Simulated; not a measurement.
# HfGa2SeS2: from a guess to a relaxed structure, part 4 of 4

The task: take a trial cell of HfGa2SeS2 to zero force and stress.

DFT PBE, scalar-relativistic, plane waves, PAW. The steps go on from the part before.

### Step 5. Changing settings: lower_state_search standard

input.yaml reads:

```yaml
crystal:
  lattice:
    - [5.1736974369, 0.0, 0.0]
    - [0.0, 5.1736974369, 0.0]
    - [0.0, 0.0, 5.1652459314]
  atoms:
    - { symbol: Hf, position: [0.0, 0.0, 0.0] }
    - { symbol: Ga, position: [0.5, 0.5, 0.7520927694] }
    - { symbol: Ga, position: [0.5, 0.5, 0.2479072306] }
    - { symbol: Se, position: [0.0, 0.0, 0.5] }
    - { symbol: S, position: [0.0, 0.5, 0.5] }
    - { symbol: S, position: [0.5, 0.0, 0.5] }
basis:
  ecutwfc: 420
kpoints:
  mp_grid: { grid: [8, 8, 8] }
hamiltonian:
  xc: pbe
scf:
  occupations: { method: gaussian, width: 0.1 }
  lower_state_search: standard
output:
  forces: true
  eigenvalues: true
  stress: true
```

Launch:

```
dft run input.yaml --threads 1 --pin off --max-ram 2560MiB --backend cpu --events-out ev --progress --plain --runs-dir out
```

Output, cut to the lines that bear on the results:

```text
Warning: RAYON_NUM_THREADS=1 ignored (pool sized by the plan → 1); use --threads N
[...]
Pseudopotentials: kind: paw
Pseudopotential: Hf, paw, valence charge 26, recommended cutoff 420 eV (normal), Hf.paw
Pseudopotential: Ga, paw, valence charge 13, recommended cutoff 420 eV (normal), Ga.paw
Pseudopotential: Se, paw, valence charge 16, recommended cutoff 420 eV (normal), Se.paw
Pseudopotential: S, paw, valence charge 6, recommended cutoff 420 eV (normal), S.paw
[...]
  atom   3  Ga     0.00000000     0.00000000     0.00013033
  atom   4  Se     0.00000000    -0.00000000     0.00000000
  atom   5  S      0.00000000     0.00000000     0.00000000
  atom   6  S      0.00000000     0.00000000     0.00000000
[...]
--- Stress (GPa, compression-positive) ---
       -0.002045       0.000000       0.000000
        0.000000      -0.002045       0.000000
        0.000000       0.000000      -0.011252
  P = ⅓ Tr σ = -0.0051 GPa (-0.051 kbar)
--- Band table (eV; the first three rows and the last of 75) ---
[...]
```

It took 9.8 s on 1 thread of AMD EPYC 9R45 (Zen 5), shared host; peak memory 0.71 GiB.

```csv
run,ending,energy change,pressure (GPa),gap (eV),force (eV/Å),cycles,time
step 4,converged,0,0.0,0.00,0.00,-,62 s
variant,converged,0.0 meV/atom,0.0,0.00,0.00,8,9.8 s
```

The changed input (search for lower states) leaves the energy the same to the digits printed.

### Step 6. What came out

This closing draws on all 4 parts. Changes of volume or cell count from the first structure of part 1.

| quantity | value |
| --- | --- |
| symmetry at the end (tolerance 0.05 Å) | space group P4/mmm (No. 123) |
| conventional cell | a = 5.174 Å, b = 5.174 Å, c = 5.165 Å, α = 90.00°, β = 90.00°, γ = 90.00° |
| volume | 23.04 Å³/atom |
| energy over the elements | +0.43 eV/atom |
| gap on the mesh | none (metal) |

**Reading.** The space group P4/mmm (No. 123) is kept, and the volume per atom grows by 13.5 % from the first guess. The formation energy is positive, so the separate elements lie lower. No finished test with a distortion of lower symmetry is shown, so the end may be a saddle point. The runs treat Hf without spin-orbit coupling.
